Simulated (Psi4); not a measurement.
**GaH3 (SMILES [GaH3]): M06-L/def2-TZVPPD**

Aim: the vertical electron affinity of GaH3 at M06-L/def2-TZVPPD, from 2 runs. 

The results are computed with Psi4 1.11.

3 further runs of the same task are left out: 2 that didn't finish, 1 set aside as unsound or not needed.

### Step 1. The system as given

GaH3 has 4 atoms, charge 0, and is taken as a singlet. SMILES: `[GaH3]`. The shape is that of a PBE0-D4/def2-TZVP optimisation.

Bond lengths: Ga1–H2 1.568 Å, Ga1–H3 1.568 Å, Ga1–H4 1.568 Å. Angles: H2–Ga1–H3 120.0°, H2–Ga1–H4 120.0°, H3–Ga1–H4 120.0°.

### Step 2. The energy at M06-L/def2-TZVPPD

The input, calc.in:

```
memory 2200 mb

molecule geom {
  0 1
  Ga
  H 1 1.568434
  H 1 1.568404 2 119.9994
  H 1 1.568358 3 120.00294 2 179.88964
  symmetry c1
}

set {
  basis def2-TZVPPD
  puream true
  e_convergence 1e-09
  d_convergence 1e-08
  scf_type pk
  dft_radial_points 99
  dft_spherical_points 590
}

energy_value, wavefunction = energy('m06-l', return_wfn=True)
oeprop(wavefunction, 'MULLIKEN_CHARGES', 'LOWDIN_CHARGES', 'MAYER_INDICES')
```

Launch:

```sh
$ psi4 -n 1 calc.in calc.out
```

calc.out:

```text
[...]
  Running in c1 symmetry.
[...]
  Nuclear repulsion =   31.962563877615406
[...]
  Multiplicity = 1
[...]
  Nalpha       = 17
  Nbeta        = 17
[...]
    Number of basis functions: 105
[...]
   @RKS iter   1: -1924.39384126698428   -1.03199e+00   3.25544e-02 ADIIS/DIIS
[...]
   @RKS iter  12: -1926.57139948233248   -4.32010e-12   1.94259e-09 DIIS
[...]
    Orbital Energies [Eh]
    ---------------------
    Doubly Occupied:
       1A   -371.888792     2A    -45.794077     3A    -40.451797
       4A    -40.446248     5A    -40.446248     6A     -5.484578
       7A     -3.730138     8A     -3.714992     9A     -3.714991
      10A     -0.751382    11A     -0.745053    12A     -0.745053
      13A     -0.737628    14A     -0.737627    15A     -0.421219
      16A     -0.277459    17A     -0.277447
[...]
  @RKS Final Energy: -1926.57139948233248
   => Energetics <=
    Nuclear Repulsion Energy =             31.9625638776154055
    One-Electron Energy =               -2749.7877838430144948
    Two-Electron Energy =                 867.3961392096837244
    DFT Exchange-Correlation Energy =     -76.1423187266172619
    Empirical Dispersion Energy =           0.0000000000000000
    VV10 Nonlocal Energy =                  0.0000000000000000
    Total Energy =                      -1926.5713994823324811
[...]
 Multipole Moments:
 ------------------------------------------------------------------------------------
     Multipole            Electronic (a.u.)      Nuclear  (a.u.)        Total (a.u.)
 ------------------------------------------------------------------------------------
 L = 1.  Multiply by 2.5417464519 to convert [e a0] to [Debye]
 Dipole X            :          0.0037811           -0.0025892            0.0011919
 Dipole Y            :         -0.0000314            0.0000171           -0.0000143
 Dipole Z            :         -0.0002162            0.0001236           -0.0000926
 Magnitude           :                                                    0.0011955
[...]
  Mulliken Charges: (a.u.)
   Center  Symbol    Alpha    Beta     Spin     Total
       1    GA    14.86714 14.86714  0.00000  1.26572
       2     H     0.71095  0.71095  0.00000 -0.42189
       3     H     0.71096  0.71096  0.00000 -0.42193
       4     H     0.71095  0.71095  0.00000 -0.42190
   Total alpha = 17.00000, Total beta = 17.00000, Total charge = -0.00000
  Lowdin Charges: (a.u.)
   Center  Symbol    Alpha    Beta     Spin     Total
       1    GA    15.13734 15.13734  0.00000  0.72531
       2     H     0.62088  0.62088  0.00000 -0.24176
[...]
```

Run time: 62 s. Hardware: 1 thread of Intel Xeon Platinum 8175M at 2.50GHz (Skylake/Cascade Lake), shared host; peak memory 0.99 GiB.

### Step 3. The doublet anion: energy and gradient at UM06-L/def2-TZVPPD

The input, gah3.xyz:

```xyz
4
GaH3
Ga     0.013400    -0.014900    -0.004600
H      1.252400     0.343800     0.887700
H     -0.552100    -1.477800    -0.009700
H     -0.658400     1.088700    -0.893700
```

The input, run.py:

```python
import psi4

psi4.set_memory('2200 MB')
psi4.set_num_threads(1)
psi4.set_output_file('run.log', False)

with open('gah3.xyz') as f:
    atoms = ''.join(f.readlines()[2:])
molecule = psi4.geometry('-1 2\n' + atoms + 'symmetry c1\nno_reorient\nno_com')

psi4.set_options({
    'basis': 'def2-TZVPPD',
    'reference': 'uks',
    'puream': True,
    'e_convergence': 1e-09,
    'd_convergence': 1e-08,
    'scf_type': 'pk',
    'dft_radial_points': 99,
    'dft_spherical_points': 590,
    'maxiter': 100,
})

result, w = psi4.gradient("m06-l", return_wfn=True)
psi4.oeprop(w, "LOWDIN_CHARGES", "MULLIKEN_CHARGES", "QUADRUPOLE")
print('gradient / Eh bohr^-1')
print(result.np.round(6))
print(f'energy = {w.energy():.10f} Eh')
```

Launch:

```sh
$ python run.py
```

run.log, shortened:

```text
[...]
  Running in c1 symmetry.
[...]
  Nuclear repulsion =   31.962558411197463
[...]
  Multiplicity = 2
[...]
  Nalpha       = 18
  Nbeta        = 17
[...]
    Number of basis functions: 105
[...]
   @UKS iter   1: -1923.94276438920087   -5.80911e-01   3.39826e-02 DIIS/ADIIS
[...]
   @UKS iter  13: -1926.56243794624788   -7.27596e-12   3.63513e-09 DIIS
[...]
   @S^2 Observed:                7.515820015E-01
[...]
  @UKS Final Energy: -1926.56243794624788
   => Energetics <=
    Nuclear Repulsion Energy =             31.9625584111974632
    One-Electron Energy =               -2757.9719299845846763
    Two-Electron Energy =                 875.7382542861412276
    DFT Exchange-Correlation Energy =     -76.2913206590016557
    Empirical Dispersion Energy =           0.0000000000000000
    VV10 Nonlocal Energy =                  0.0000000000000000
    Total Energy =                      -1926.5624379462478828
[...]
  -Total Gradient:
     Atom            X                  Y                   Z
    ------   -----------------  -----------------  -----------------
       1        0.000046476407    -0.000016815868    -0.000082505864
       2       -0.004653247823    -0.001334688534    -0.003317768746
       3        0.002101500037     0.005481342317     0.000042622299
       4        0.002507155853    -0.004133307900     0.003360226165
[...]
 Multipole Moments:
 ------------------------------------------------------------------------------------
     Multipole            Electronic (a.u.)      Nuclear  (a.u.)        Total (a.u.)
 ------------------------------------------------------------------------------------
 L = 1.  Multiply by 2.5417464519 to convert [e a0] to [Debye]
 Dipole X            :         -0.8882291            0.8641718           -0.0240573
 Dipole Y            :          0.9861060           -0.9584691            0.0276369
 Dipole Z            :          0.3061046           -0.2991436            0.0069610
 Magnitude           :                                                    0.0372962
 L = 2.  Multiply by 1.3450342976 to convert [e a0^2] to [Debye ang]
 Quadrupole XX       :        -29.3901306            8.2576485          -21.1324821
 Quadrupole XY       :         -1.7715765            1.8693773            0.0978008
[...]
  Mulliken Charges: (a.u.)
   Center  Symbol    Alpha    Beta     Spin     Total
[...]
```

On the terminal:

```text
gradient / Eh bohr^-1
[[ 4.600e-05 -1.700e-05 -8.300e-05]
 [-4.653e-03 -1.335e-03 -3.318e-03]
 [ 2.102e-03  5.481e-03  4.300e-05]
 [ 2.507e-03 -4.133e-03  3.360e-03]]
energy = -1926.5624379462 Eh
```

Run time: 1.9 min. Hardware: 1 thread of Intel Xeon Platinum 8175M at 2.50GHz (Skylake/Cascade Lake), shared host; peak memory 0.99 GiB.

### Step 4. Outcome

Level: M06-L/def2-TZVPPD.

| quantity | value |
| --- | --- |
| singlet GaH3: total energy | -1926.57140 Eh |
| singlet GaH3: dipole moment | 0.00 D |
| singlet GaH3: HOMO energy | -7.55 eV |
| singlet GaH3: LUMO energy | -2.06 eV |
| singlet GaH3: HOMO–LUMO gap | 5.49 eV |
| doublet anion: total energy | -1926.56244 Eh |
| doublet anion: HOMO energy (highest over α and β) | 2.67 eV |
| doublet anion: LUMO energy (lowest over α and β) | 3.21 eV |
| doublet anion: ⟨S²⟩ | 0.752 |
| doublet anion: largest force on an atom | 0.303 eV/Å |
| vertical electron affinity (to the doublet anion) | -0.244 eV |

The anion lies 0.24 eV (23.5 kJ/mol) above the neutral: the electron isn't bound at this level, and such a value depends on the basis. The HOMO (doublet anion) lies at positive energy, 2.67 eV, as semi-local functionals often give for anions; only total energies tell whether the electron is bound.
